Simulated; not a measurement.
**CsBiSb: one candidate structure**

Where does CsBiSb go from the start given, MnVAs type (P4/nmm, No. 129)?

Method: DFT PBE, scalar-relativistic, plane waves, PAW.

## (1) The structure to begin with

It takes space group P4/nmm (No. 129, tetragonal). Conventional cell: a = 4.940 Å, b = 4.940 Å, c = 8.604 Å, α = 90.00°, β = 90.00°, γ = 90.00°. Cs (site symmetry -4m2) has 4 Sb at 3.41 Å and 4 Cs at 3.49 Å and 4 Bi at 3.90 Å in its first shell of neighbours. Around Sb (site symmetry 4mm) lie 5 Bi at 3.24 to 3.56 Å and 4 Cs at 3.41 Å. Bi (site symmetry 4mm) is surrounded by 5 Sb at 3.24 to 3.56 Å.

Structure file:

```cif
data_structure
_symmetry_space_group_name_H-M 'P 1'
_symmetry_Int_Tables_number 1
_cell_length_a 4.9397
_cell_length_b 4.9397
_cell_length_c 8.6040
_cell_angle_alpha 90.000
_cell_angle_beta 90.000
_cell_angle_gamma 90.000
_cell_volume 209.94
loop_
_atom_site_label
_atom_site_type_symbol
_atom_site_fract_x
_atom_site_fract_y
_atom_site_fract_z
_atom_site_occupancy
Cs1 Cs 0.00000 0.00000 0.00000 1
Cs2 Cs 0.50000 0.50000 0.00000 1
Sb1 Sb 0.00000 0.50000 0.72700 1
Sb2 Sb 0.50000 0.00000 0.27300 1
Bi1 Bi 0.00000 0.50000 0.35100 1
Bi2 Bi 0.50000 0.00000 0.64900 1
```

## (2) Probe: one point at the start

input.yaml reads:

```yaml
crystal:
  lattice:
    - [4.9396784084, 0.0, 0.0]
    - [0.0, 4.9396784084, 0.0]
    - [0.0, 0.0, 8.6039589257]
  atoms:
    - { symbol: Cs, position: [0.0, 0.0, 0.0] }
    - { symbol: Cs, position: [0.5, 0.5, 0.0] }
    - { symbol: Sb, position: [0.0, 0.5, 0.727] }
    - { symbol: Sb, position: [0.5, 0.0, 0.273] }
    - { symbol: Bi, position: [0.0, 0.5, 0.351] }
    - { symbol: Bi, position: [0.5, 0.0, 0.649] }
basis:
  ecutwfc: 420
kpoints:
  mp_grid: { grid: [4, 4, 2] }
hamiltonian:
  xc: pbe
scf:
  occupations: { method: gaussian, width: 0.1 }
  lower_state_search: "off"
output:
  forces: true
  stress: true
  eigenvalues: true
```

Run with:

```
dft run input.yaml --threads 1 --pin off --max-ram 2560MiB --backend cpu --events-out ev --progress --plain --runs-dir out
```

The log of the run, cut to the lines that bear on the results:

```text
Warning: RAYON_NUM_THREADS=1 ignored (pool sized by the plan → 1); use --threads N
[...]
Pseudopotentials: kind: paw
Pseudopotential: Cs, paw, valence charge 9, recommended cutoff 420 eV (normal), Cs.paw
Pseudopotential: Sb, paw, valence charge 15, recommended cutoff 420 eV (normal), Sb.paw
Pseudopotential: Bi, paw, valence charge 15, recommended cutoff 420 eV (normal), Bi.paw
Functional definition: PBE
[...]
Crystal: 6 atoms, lattice volume = 209.940 Å³
Basis set: ecut = 420 eV, 4121 PW (Γ), exchange–correlation on 72×72×120 points (8 copies of the dense FFT grid, shifted against one another)
Bands: 47, of which v1, the nominal top of the filled ones, is band 39 counted from 1 (38 counted from 0)
[...]
SCF converged after 8 iterations
Free energy (F): -49102.416506 eV
[...]
E sigma→0 (E₀):  -49102.404496 eV
Entropy (-TS):   -0.024020 eV (-4.003 meV/atom)
Fermi energy:    9.357858 eV
[...]
--- Forces (eV/Å), atoms counted from 1 ---
  atom   1  Cs     0.00000000     0.00000000    -0.00000000
  atom   2  Cs    -0.00000000     0.00000000     0.00000000
  atom   3  Sb    -0.00000000     0.00000000    -2.51676130
  atom   4  Sb     0.00000000     0.00000000     2.51676130
  atom   5  Bi     0.00000000     0.00000000     0.30659161
  atom   6  Bi    -0.00000000     0.00000000    -0.30659161
[...]
--- Stress (GPa, compression-positive) ---
        2.458329      -0.000000       0.000000
       -0.000000       2.458329       0.000000
        0.000000       0.000000       2.216795
  P = ⅓ Tr σ = 2.3778 GPa (23.778 kbar)
--- Band table (eV; the first three rows and the last of 12) ---
[...]
```

Wall time 9.2 s (1 thread of Arm Neoverse V1, shared host); peak memory 0.48 GiB.

Read-out: pressure 2.4 GPa, largest force 2.52 eV/Å, gap on this mesh none (metal). Stress or forces are large, so a loose relaxation on a coarse mesh comes first.

[end of part 1 of 4]
